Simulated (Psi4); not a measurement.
# HfH4O4 (SMILES O[Hf](O)(O)O) at wB97M-V/def2-SVP (core potential)

What is the vertical ionisation energy of HfH4O4 at wB97M-V/def2-SVP (core potential)? 

Program for the calculation: Psi4 1.11.

## Step 1: The system as given

HfH4O4 has 9 atoms, charge 0, and is taken as a singlet. As SMILES, `O[Hf](O)(O)O`. The shape is that of a PBE0-D4/def2-TZVP optimisation. This is one conformer, not always the lowest.

Bond lengths: O1–Hf2 1.935 Å, Hf2–O3 1.935 Å, Hf2–O4 1.935 Å, Hf2–O5 1.935 Å, O1–H6 0.951 Å, O3–H7 0.951 Å, O4–H8 0.951 Å, O5–H9 0.951 Å. Angles: O1–Hf2–O3 109.7°, O1–Hf2–O4 109.3°, O1–Hf2–O5 109.3°, O3–Hf2–O4 109.3°, O3–Hf2–O5 109.3°, O4–Hf2–O5 109.7°, Hf2–O1–H6 155.7°, Hf2–O3–H7 155.6°, Hf2–O4–H8 155.7°, Hf2–O5–H9 155.6°.

## Step 2: A single-point energy at wB97M-V/def2-SVP (core potential)

The input, calc.dat:

```
memory 2200 MB

molecule mol {
  0 1
  O     -0.465480     0.093230     1.875660
  Hf    -0.000030    -0.000030    -0.000040
  O      1.882280     0.386640    -0.225910
  O     -0.373310    -1.778130    -0.665360
  O     -1.043620     1.298150    -0.984570
  H     -0.650000    -0.255480     2.740830
  H      2.637200     0.928630    -0.427210
  H     -0.213580    -2.562040    -1.179310
  H     -1.773460     1.889040    -1.134080
  units angstrom
  symmetry c1
}

set {
  puream               true
  e_convergence        1e-09
  d_convergence        1e-08
  scf_type             pk
  dft_radial_points    99
  dft_spherical_points 590
}

e, wfn = energy('wb97m-v/def2-SVP', return_wfn=True)
```

Started as:

```console
$ psi4 -n 1 calc.dat calc.out
```

calc.out:

```text
[...]
    !!!  WARNING: ECP capability is in beta. Please check occupations closely.  !!!
[...]
  Running in c1 symmetry.
[...]
  Nuclear repulsion =  209.799067165446104
[...]
  Multiplicity = 1
[...]
  Nalpha       = 24
  Nbeta        = 24
[...]
    Number of basis functions: 108
[...]
   @RKS iter   1:  -350.57630923036720   -1.09536e+00   1.13737e-02 DIIS/ADIIS
[...]
   @RKS iter  12:  -351.17333824239853   -9.15179e-12   6.01866e-09 DIIS
[...]
    Orbital Energies [Eh]
    ---------------------
    Doubly Occupied:
       1A    -19.312114     2A    -19.312027     3A    -19.312025
       4A    -19.312021     5A     -2.591498     6A     -1.436114
       7A     -1.436111     8A     -1.435988     9A     -1.062017
      10A     -1.045080    11A     -1.044747    12A     -1.044742
      13A     -0.598214    14A     -0.579774    15A     -0.579770
      16A     -0.579630    17A     -0.448176    18A     -0.446808
      19A     -0.420576    20A     -0.420571    21A     -0.419935
      22A     -0.398961    23A     -0.394445    24A     -0.394442
[...]
  @RKS Final Energy:  -351.17333824239853
   => Energetics <=
    Nuclear Repulsion Energy =            209.7990671654461039
    One-Electron Energy =                -915.6317096537646876
    Two-Electron Energy =                 384.0034373041430058
    DFT Exchange-Correlation Energy =     -29.5338959598798318
    Empirical Dispersion Energy =           0.0000000000000000
    VV10 Nonlocal Energy =                  0.1897629016568919
    Total Energy =                       -351.1733382423985290
[...]
 Multipole Moments:
 ------------------------------------------------------------------------------------
     Multipole            Electronic (a.u.)      Nuclear  (a.u.)        Total (a.u.)
 ------------------------------------------------------------------------------------
 L = 1.  Multiply by 2.5417464519 to convert [e a0] to [Debye]
 Dipole X            :         -0.0001135            0.0003332            0.0002197
 Dipole Y            :         -0.0003329            0.0005033            0.0001704
 Dipole Z            :         -0.0000759            0.0004079            0.0003320
 Magnitude           :                                                    0.0004330
[...]
```

It took 2.4 min on 1 thread of AMD EPYC 9R45 (Zen 5), shared host; peak memory 1.2 GiB.

## Step 3: The doublet cation

The input, h4hfo4_ase.py:

```python
import numpy as np
from ase.calculators.psi4 import Psi4
from ase import Atoms

a = Atoms(['O', 'Hf', 'O', 'O', 'O', 'H', 'H', 'H', 'H'], positions=[
    [-0.465480, 0.093230, 1.875660],
    [-0.000030, -0.000030, -0.000040],
    [1.882280, 0.386640, -0.225910],
    [-0.373310, -1.778130, -0.665360],
    [-1.043620, 1.298150, -0.984570],
    [-0.650000, -0.255480, 2.740830],
    [2.637200, 0.928630, -0.427210],
    [-0.213580, -2.562040, -1.179310],
    [-1.773460, 1.889040, -1.134080],
])
calc = Psi4(atoms=a, method='wb97m-v', basis='def2-SVP', memory='2200MB', num_threads=1, charge=1, multiplicity=2, label='h4hfo4', reference='uks')
calc.psi4.set_options({'puream': True, 'e_convergence': 1e-09, 'd_convergence': 1e-08, 'scf_type': 'pk', 'dft_radial_points': 99, 'dft_spherical_points': 590, 'maxiter': 100})
a.calc = calc

print(f'energy: {a.get_potential_energy():.6f} eV')
```

Started as:

```console
$ python h4hfo4_ase.py
```

h4hfo4.dat:

```text
[...]
    !!!  WARNING: ECP capability is in beta. Please check occupations closely.  !!!
[...]
  Running in c1 symmetry.
[...]
  Nuclear repulsion =  209.799067165446104
[...]
  Multiplicity = 2
[...]
  Nalpha       = 24
  Nbeta        = 23
[...]
    Number of basis functions: 108
[...]
   @UKS iter   1:  -350.34601664386179   -8.65070e-01   9.32431e-03 DIIS/ADIIS
[...]
   @UKS iter  71:  -350.77246467799046   -1.05956e-10   9.03103e-09 DIIS
[...]
   @S^2 Observed:                7.707673950E-01
[...]
    Orbital Energies [Eh]
    ---------------------
    Alpha Occupied:
       1A    -19.609046     2A    -19.608975     3A    -19.520923
       4A    -19.520733     5A     -2.817347     6A     -1.668154
       7A     -1.662603     8A     -1.658357     9A     -1.339074
      10A     -1.328419    11A     -1.254917    12A     -1.247026
      13A     -0.860951    14A     -0.850576    15A     -0.789796
      16A     -0.783001    17A     -0.733286    18A     -0.706682
      19A     -0.701809    20A     -0.689986    21A     -0.635157
      22A     -0.622913    23A     -0.622280    24A     -0.599089
    Alpha Virtual:
      25A     -0.124948    26A     -0.090316    27A     -0.085388
[...]
  @UKS Final Energy:  -350.77246467799046
   => Energetics <=
    Nuclear Repulsion Energy =            209.7990671654461039
    One-Electron Energy =                -904.3619155098123201
    Two-Electron Energy =                 372.9332720867362241
    DFT Exchange-Correlation Energy =     -29.3300264039212770
    Empirical Dispersion Energy =           0.0000000000000000
    VV10 Nonlocal Energy =                  0.1871379835608431
    Total Energy =                       -350.7724646779904560
[...]
 Multipole Moments:
 ------------------------------------------------------------------------------------
     Multipole            Electronic (a.u.)      Nuclear  (a.u.)        Total (a.u.)
 ------------------------------------------------------------------------------------
 L = 1.  Multiply by 2.5417464519 to convert [e a0] to [Debye]
 Dipole X            :          0.5487888            0.0003332            0.5491220
 Dipole Y            :          0.1843131            0.0005033            0.1848165
 Dipole Z            :          0.6394113            0.0004079            0.6398192
 Magnitude           :                                                    0.8631690
[...]
```

Standard output:

```text
energy: -9545.004943 eV
```

It took 14 min on 1 thread of AMD EPYC 9R45 (Zen 5), shared host; peak memory 1.2 GiB.

## Step 4: What came out

Level: wB97M-V/def2-SVP (core potential).

```
                                          quantity          value
                      singlet HfH4O4: total energy  -351.17334 Eh
                     singlet HfH4O4: dipole moment         0.00 D
                       singlet HfH4O4: HOMO energy      -10.73 eV
                       singlet HfH4O4: LUMO energy        1.46 eV
                     singlet HfH4O4: HOMO–LUMO gap       12.20 eV
                      doublet cation: total energy  -350.77246 Eh
doublet cation: HOMO energy (highest over α and β)      -16.08 eV
 doublet cation: LUMO energy (lowest over α and β)      -11.10 eV
                              doublet cation: ⟨S²⟩          0.771
vertical ionisation energy (to the doublet cation)      10.908 eV
```

In words: The vertical ionisation energy comes to 10.91 eV (252 kcal/mol). −ε(HOMO) before ionisation, 10.73 eV, is 0.18 eV below this ionisation energy.
